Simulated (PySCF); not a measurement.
**SVWN5/def2-TZVPP (core potential) run of PbSe (SMILES [Se][Pb])**

Aim: the energy change on altering one bond length of PbSe at SVWN5/def2-TZVPP (core potential), from 2 runs. Input form: a Python script.

The results are computed with PySCF 2.14.0.

2 further runs of the same task are left out: 2 set aside as unsound or not needed.

**1. The structure to begin with**

PbSe has 2 atoms, charge 0, and is taken as a singlet. As SMILES, `[Se][Pb]`. The shape is that of a PBE0-D4/def2-TZVP optimisation.

Bond lengths: Se1–Pb2 2.402 Å.

**2. A single-point energy at SVWN5/def2-TZVPP (core potential)**

File input.py:

```python
from pyscf import gto, dft

system = gto.Mole()
system.atom = '''
Se     0.000000     0.000000    -0.009411
Pb     0.000000     0.000000     4.529995
'''
system.verbose = 3
system.unit = 'bohr'
system.max_memory = 1860
system.basis = 'def2-tzvpp'
system.ecp = {'Pb': 'def2-svp'}
system.build()

mf = dft.RKS(system)
mf.xc = 'svwn'
mf.conv_tol = 1e-10
mf.grids.level = 5
mf.kernel()
if not mf.converged:
    mf = mf.newton().run(mf.mo_coeff, mf.mo_occ)

e_final = mf.e_tot
print('Final energy', e_final)
```

Launch:

```bash
$ OMP_NUM_THREADS=1 python input.py
```

What it wrote:

```text
converged SCF energy = -2590.8322255278
Final energy -2590.832225527799
```

Run time: 6.6 s. Hardware: 1 thread of Arm Neoverse V2, shared host; peak memory 0.32 GiB.

**3. The distorted shape at the same level**

File input.xyz:

```xyz
2

Se     0.000000     0.000000    -0.365330
Pb     0.000000     0.000000     2.397170
```

File input.py:

```python
from pyscf import gto, dft

system = gto.Mole()
system.atom = 'input.xyz'
system.verbose = 3
system.max_memory = 1860
system.basis = 'def2-tzvpp'
system.ecp = {'Pb': 'def2-svp'}
system.spin = 0
system.build()

mf = dft.RKS(system, xc='svwn')
mf.grids.level = 5
mf.conv_tol = 1e-10
mf.kernel()
if not mf.converged:
    mf = mf.newton().run(mf.mo_coeff, mf.mo_occ)

e_final = mf.e_tot
print('Final energy', e_final)
```

Launch:

```bash
$ OMP_NUM_THREADS=1 python input.py
```

What it wrote:

```text
converged SCF energy = -2590.80503522825
Final energy -2590.80503522825
```

It took 6.6 s on 1 thread of Arm Neoverse V2, shared host; peak memory 0.32 GiB.

**4. Results**

Level: SVWN5/def2-TZVPP (core potential).

| quantity | value |
| --- | --- |
| first shape: total energy | -2590.83223 Eh |
| first shape: dipole moment | 3.39 D |
| first shape: HOMO energy | -6.08 eV |
| first shape: LUMO energy | -3.34 eV |
| first shape: HOMO–LUMO gap | 2.74 eV |
| distorted shape: total energy | -2590.80504 Eh |
| distorted shape: dipole moment | 4.66 D |
| distorted shape: HOMO energy | -5.58 eV |
| distorted shape: LUMO energy | -3.85 eV |
| distorted shape: HOMO–LUMO gap | 1.73 eV |
| energy change with the Se1–Pb2 bond stretched from 2.402 to 2.763 Å | 0.740 eV |

**Reading.** With the Se1–Pb2 bond stretched from 2.402 to 2.763 Å the energy rises by 0.74 eV (17.1 kcal/mol). The first shape isn't relaxed at this level, so the change isn't measured from a minimum.
